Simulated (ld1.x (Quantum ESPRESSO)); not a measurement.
# Pseudopotential generation for silver: TM, BLYP

Aim: build the potential from the settings below, then test how well it stands in for the atom: other configurations, scattering, ghost states and the plane-wave cutoff that it needs.

The numbers are computed with ld1.x (Quantum ESPRESSO) 7.5 (BLYP, scalar-relativistic, spin-unpolarised reference atom).

### 1 Settings

The settings as typed:

| Property | Result |
| --- | --- |
| element | silver (Ag, Z = 47) |
| type | norm-conserving Troullier–Martins (Kleinman–Bylander form) |
| frozen core | [Ar] 3d10 4s2 |
| valence charge | 17 |
| reference configuration | 4p6 4d10 5s0.5 5p0.5 |
| partial waves | 5s (bound): rc 1.80 bohr; 4d (bound): rc 1.60 bohr; 4p (bound): rc 1.70 bohr |
| occupied shells without a wave | 5p |
| local potential | the p channel |
| core correction | not asked for |

### 2 The generation run

Ag.in reads:

```
 &input
   title='Ag', zed=47., rel=1, dft='BLYP', iswitch=3,
   config='[Kr] 4d10 5s0.5 5p0.5',
   nld=3, rlderiv=1.95, eminld=-6.0, emaxld=5.0, deld=0.02
 /
 &inputp
   pseudotype=2, tm=.true., lloc=1,
   nlcc=.false.,
   file_pseudopw='Ag.UPF', file_wfcaegen='ae.wfc', file_wfcncgen='nc.wfc', file_beta='beta', file_chi='chi'
 /
3
5S  1  0   0.50   0.00  1.80  1.80  0.0
4D  3  2  10.00   0.00  1.60  1.60  0.0
4P  2  1   6.00   0.00  1.70  1.70  0.0
 &test
   configts(1)='4p6 4d10 5s0.5 5p0.5'
 /
```

Run with:

```console
ld1.x < Ag.in > Ag.out
```

What the program wrote to Ag.out (without the banner and most projector matrices):

```text
     Program LD1 v.7.5
     --------------------------- All-electron run ----------------------------

     Ag
     scalar relativistic calculation

     atomic number is 47.00
     dft =BLYP   lsd =0 sic =0 latt =0  beta=0.20 tr2=1.0E-14
     Exchange-correlation= BLYP
                           (   1   3   1   3   0   0   0)
     mesh =1237 r(mesh) =  99.46963 a.u. xmin = -7.00 dx = 0.01250
     1 Ry =  13.60569312 eV, c = 137.03599908

     n l     nl                  e(Ry)          e(Ha)          e(eV)
     1 0     1S 1( 2.00)     -1862.1443      -931.0722    -25335.7643
     2 0     2S 1( 2.00)      -274.2365      -137.1182     -3731.1775
     2 1     2P 1( 6.00)      -246.0129      -123.0065     -3347.1764
     3 0     3S 1( 2.00)       -50.3137       -25.1568      -684.5522
     3 1     3P 1( 6.00)       -41.0461       -20.5231      -558.4612
     4 0     4S 1( 2.00)        -7.0568        -3.5284       -96.0125
     4 1     4P 1( 6.00)        -4.3741        -2.1871       -59.5133
     3 2     3D 1(10.00)       -26.4245       -13.2123      -359.5239
     4 2     4D 1(10.00)        -0.6158        -0.3079        -8.3787
     5 0     5S 1( 0.50)        -0.3815        -0.1907        -5.1900
     5 1     5P 1( 0.50)        -0.0942        -0.0471        -1.2823

     final scf error:  8.1E-15 reached in  31 iterations

     Etot =  -10633.103533 Ry,   -5316.551766 Ha, -144670.743611 eV

     Ekin =   11047.244192 Ry,    5523.622096 Ha,  150305.414328 eV
     Encl =  -25697.460883 Ry,  -12848.730442 Ha, -349631.766818 eV
     Eh   =    4316.360711 Ry,    2158.180355 Ha,   58727.079237 eV
     Exc  =    -299.247552 Ry,    -149.623776 Ha,   -4071.470357 eV

     normalization and overlap integrals

     s(1S/1S) =  1.000000  <r> =   0.0311  <r2> =    0.0013  r(max) =   0.0202
     s(2S/2S) =  1.000000  <r> =   0.1349  <r2> =    0.0215  r(max) =   0.1136
     s(2P/2P) =  1.000000  <r> =   0.1177  <r2> =    0.0169  r(max) =   0.0907
     s(3S/3S) =  1.000000  <r> =   0.3687  <r2> =    0.1555  r(max) =   0.3328
     s(3P/3P) =  1.000000  <r> =   0.3677  <r2> =    0.1570  r(max) =   0.3246
     s(4S/4S) =  1.000000  <r> =   0.9114  <r2> =    0.9421  r(max) =   0.8186
     s(4P/4P) =  1.000000  <r> =   1.0005  <r2> =    1.1490  r(max) =   0.8714
     s(3D/3D) =  1.000000  <r> =   0.3458  <r2> =    0.1425  r(max) =   0.2725
     s(4D/4D) =  1.000000  <r> =   1.4138  <r2> =    2.4866  r(max) =   1.0381
     s(5S/5S) =  1.000000  <r> =   3.0922  <r2> =   11.1256  r(max) =   2.4592
     s(5P/5P) =  1.000000  <r> =   5.0127  <r2> =   30.5681  r(max) =   3.6688

     ------------------------ End of All-electron run ------------------------

     --------------------- Generating NC pseudopotential ---------------------

      Generating local pot.: lloc=1, matching radius rcloc =   1.7000

      Wfc   5S  rcut= 1.822  Using Troullier-Martins method

      Wfc   4D  rcut= 1.608  Using Troullier-Martins method

     ------------------- End of pseudopotential generation -------------------

     [... the all-electron block is printed once more ...]


     Computing logarithmic derivative in   1.95155
     Message from routine run_pseudo:
     Warning: convergence not achieved
     Computing logarithmic derivative in   1.95155
     Computing the partial wave expansion
     R is outside the sphere for l=    0 j= 0.00
       no projector for channel:   1
     R is outside the sphere for l=    2 j= 0.00

     ---------------------- Testing the pseudopotential ----------------------

     Ag
     scalar relativistic calculation

     atomic number is 47.00   valence charge is 17.00
     dft =BLYP   lsd =0 sic =0 latt =0  beta=0.20 tr2=1.0E-14
     mesh =1237 r(mesh) =  99.46963 xmin = -7.00 dx = 0.01250

     n l     nl             e AE (Ry)        e PS (Ry)    De AE-PS (Ry)
     2 1     4P   1( 6.00)       -4.37415       -4.37415       -0.00000
     3 2     4D   1(10.00)       -0.61582       -0.61583        0.00001
     1 0     5S   1( 0.50)       -0.38146       -0.38146       -0.00000
     3 1     5P   1( 0.50)       -0.09425       -0.10120        0.00695  !

     eps = 1.6E-10  iter =201

     Etot =  -10633.103533 Ry,   -5316.551766 Ha, -144670.743611 eV
     Etotps =  -222.342156 Ry,    -111.171078 Ha,   -3025.119143 eV

     Ekin =     100.834500 Ry,      50.417250 Ha,    1371.923260 eV
     Encl =    -490.816838 Ry,    -245.408419 Ha,   -6677.903274 eV
     Ehrt =     196.573107 Ry,      98.286554 Ha,    2674.513375 eV
     Ecxc =     -23.062290 Ry,     -11.531145 Ha,    -313.778438 eV
     Epseu=      -5.870636 Ry,      -2.935318 Ha,     -79.874067 eV

     ---------------------- End of pseudopotential test ----------------------
```

Wall time 3.6 s (1 thread, shared host). This counts the later configuration tests of the new file too.

All-electron and pseudo partial waves u(r) = r·R(r), from the program's wave files:

| r (bohr) | 4p AE | 4p PS | 4d AE | 4d PS |
| --- | --- | --- | --- | --- |
| 0.090 | 0.3516 | 0.0304 | -0.1807 | 0.0034 |
| 0.180 | -0.3151 | 0.1179 | -0.4235 | 0.0263 |
| 0.270 | -0.6206 | 0.2526 | -0.4125 | 0.0828 |
| 0.360 | -0.4051 | 0.4188 | -0.2113 | 0.1780 |
| 0.450 | 0.0343 | 0.5973 | 0.0592 | 0.3061 |
| 0.540 | 0.4728 | 0.7682 | 0.3207 | 0.4525 |
| 0.630 | 0.8097 | 0.9132 | 0.5369 | 0.5978 |
| 0.720 | 1.0223 | 1.0189 | 0.6973 | 0.7240 |
| 0.810 | 1.1242 | 1.0782 | 0.8044 | 0.8187 |
| 0.900 | 1.1411 | 1.0907 | 0.8660 | 0.8773 |
| 0.990 | 1.1003 | 1.0618 | 0.8923 | 0.9024 |
| 1.080 | 1.0245 | 1.0008 | 0.8928 | 0.9007 |
| 1.170 | 0.9305 | 0.9184 | 0.8754 | 0.8803 |
| 1.260 | 0.8300 | 0.8249 | 0.8460 | 0.8483 |
| 1.350 | 0.7304 | 0.7288 | 0.8093 | 0.8100 |
| 1.440 | 0.6362 | 0.6358 | 0.7683 | 0.7684 |
| 1.530 | 0.5497 | 0.5496 | 0.7254 | 0.7254 |
| 1.620 | 0.4720 | 0.4720 | 0.6821 | 0.6821 |
| 1.710 | 0.4033 | 0.4033 | 0.6395 | 0.6395 |
| 1.800 | 0.3431 | 0.3431 | 0.5981 | 0.5981 |
| 1.890 | 0.2910 | 0.2910 | 0.5585 | 0.5585 |
| 1.980 | 0.2462 | 0.2462 | 0.5208 | 0.5208 |
| 2.070 | 0.2078 | 0.2078 | 0.4852 | 0.4852 |
| 2.160 | 0.1750 | 0.1750 | 0.4517 | 0.4517 |
| 2.250 | 0.1472 | 0.1472 | 0.4203 | 0.4203 |
| 2.340 | 0.1236 | 0.1236 | 0.3909 | 0.3909 |

(Part 1 of 2 ends here.)
